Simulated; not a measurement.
# Te2Pb3Se: one candidate of a structure search, part 2 of 2

Aim: relax a trial structure of Te2Pb3Se and see where it ends.

DFT PBE, scalar-relativistic, plane waves, PAW.

### Step 4. Final relaxation

The end of the coarse run is made exact in the group found at a tolerance of 0.06 Å and reduced to its primitive cell.

Contents of input.yaml:

```yaml
crystal:
  lattice:
    - [4.5658264698, 0.0, 0.0]
    - [-2.2829132349, 3.9541217121, 0.0]
    - [0.0, 0.0, 11.1734943269]
  atoms:
    - { symbol: Te, position: [0.3333333333, 0.6666666667, 0.1730703498] }
    - { symbol: Te, position: [0.6666666667, 0.3333333333, 0.8269296502] }
    - { symbol: Pb, position: [0.3333333333, 0.6666666667, 0.6524026287] }
    - { symbol: Pb, position: [0.6666666667, 0.3333333333, 0.3475973713] }
    - { symbol: Pb, position: [0.0, 0.0, 0.0] }
    - { symbol: Se, position: [0.0, 0.0, 0.5] }
basis:
  ecutwfc: 420
kpoints:
  mp_grid: { grid: [6, 6, 4] }
hamiltonian:
  xc: pbe
scf:
  occupations: { method: gaussian, width: 0.02 }
output:
  forces: true
  stress: true
  eigenvalues: true
relax:
  adjacent_minimum: "off"
  f_tol: 0.01
  max_steps: 80
  cell: { stress_tol: 0.05 }
```

Launch:

```bash
> dft run input.yaml --threads 1 --pin off --max-ram 2560MiB --backend cpu --events-out ev --progress --plain --runs-dir out
```

Log, cut to the lines that bear on the results:

```text
Warning: RAYON_NUM_THREADS=1 ignored (pool sized by the plan → 1); use --threads N
[...]
Pseudopotentials: kind: paw
Pseudopotential: Te, paw, valence charge 16, recommended cutoff 420 eV (normal), Te.paw
Pseudopotential: Pb, paw, valence charge 14, recommended cutoff 420 eV (normal), Pb.paw
Pseudopotential: Se, paw, valence charge 16, recommended cutoff 420 eV (normal), Se.paw
Functional definition: PBE
[...]
Crystal: 6 atoms, lattice volume = 201.724 Å³
Basis set: ecut = 420 eV, 4015 PW (Γ), exchange–correlation on 64×64×150 points (8 copies of the dense FFT grid, shifted against one another)
Bands: 54, of which v1, the nominal top of the filled ones, is band 45 counted from 1 (44 counted from 0)
Symmetry: 12 space group operations
Space group: P-3m1 (ITA 164), of the structure as read, at distance tolerance 5.9e-5 Å
k-points: 24 of 144
[...]
--- Band table (eV; the first three rows and the last of 24) ---
[...]
--- Relaxed structure (3 steps of the walk, 3 accepted, 1 SCFs on fresh bases) ---
  F+E_penalty+E_count = -55150.95671735 eV   max|allowed force component| = 2.119e-3 eV/Å   (the final SCF, on the basis selected at the relaxed cell)
  cell:  # Å, volume = 201.2067 Å³
    - [4.560255905282147, 0.0, -1.9991519639084343e-34]
    - [-2.2801279526410734, 3.9492974617323418, 2.6242835038426277e-32]
    - [-4.892326345545897e-34, 7.436336045229763e-32, 11.17206509473606]
  atoms:
    - { symbol: Te, position: [0.3333333333333333, 0.6666666666666666, 0.17338312819248416] }
    - { symbol: Te, position: [0.6666666666666666, 0.3333333333333333, 0.826616871807516] }
    - { symbol: Pb, position: [0.3333333333333333, 0.6666666666666666, 0.6526729876919111] }
    - { symbol: Pb, position: [0.6666666666666666, 0.3333333333333333, 0.3473270123080892] }
    - { symbol: Pb, position: [3.527866900418522e-35, 2.4860811427155303e-35, 1.9406680502361845e-20] }
    - { symbol: Se, position: [1.1180210497429252e-35, 2.5875538424180163e-35, 0.5000000000000001] }
```

Run time: 25 s. Hardware: 1 thread of AMD EPYC 9R45 (Zen 5), shared host; peak memory 0.62 GiB.

The steps of the relaxation:

| step | energy from step 1 (eV/cell) | largest force component (eV/Å) | pressure (GPa) | volume (Å³) |
| --- | --- | --- | --- | --- |
| 1 | 0.0000 | 0.0268 | -0.10 | 201.72 |
| 2 | -0.0003 | 0.0197 | 0.04 | 201.05 |
| 3 | -0.0004 | 0.0021 | 0.00 | 201.21 |
| 4 | -0.0003 | 0.0021 | 0.00 | 201.21 |

Step 1 is the start. Step 4 repeats the geometry before it on a plane-wave basis chosen anew for that cell, so its energy need not be comparable with the rows above.

|  | before | after | change |
| --- | --- | --- | --- |
| a (Å) | 4.566 | 4.560 | -0.1 % |
| b (Å) | 4.566 | 4.560 | -0.1 % |
| c (Å) | 11.173 | 11.172 | 0.0 % |
| volume (Å³/atom) | 33.62 | 33.53 | -0.3 % |
| shortest distance (Å) | 3.138 | 3.137 | 0.0 % |
| space group (0.01 Å) | P-3m1 | P-3m1 | same |

Forces and stress were held to the start's 12 operations: a distortion of lower symmetry was not tested.

### Step 5. Results

This closing draws on all 2 parts. Changes of volume or cell count from the first structure of part 1.

```
                              quantity                                                                        value
symmetry at the end (tolerance 0.02 Å)                                                  space group P-3m1 (No. 164)
                     conventional cell  a = 4.560 Å, b = 4.560 Å, c = 11.172 Å, α = 90.00°, β = 90.00°, γ = 120.00°
                                volume                                                                33.53 Å³/atom
              energy over the elements                                                                -0.45 eV/atom
                       gap on the mesh                                                                      0.69 eV
```

In words: The space group P-3m1 (No. 164) is kept, and the volume per atom grows by 5.7 % from the first guess. It lies below the elements, which doesn't yet make it stable: competing phases were not computed in this session. No finished test with a distortion of lower symmetry is shown, so the end may be a saddle point. These runs have no spin-orbit coupling; with Pb, Te it would split and shift bands.
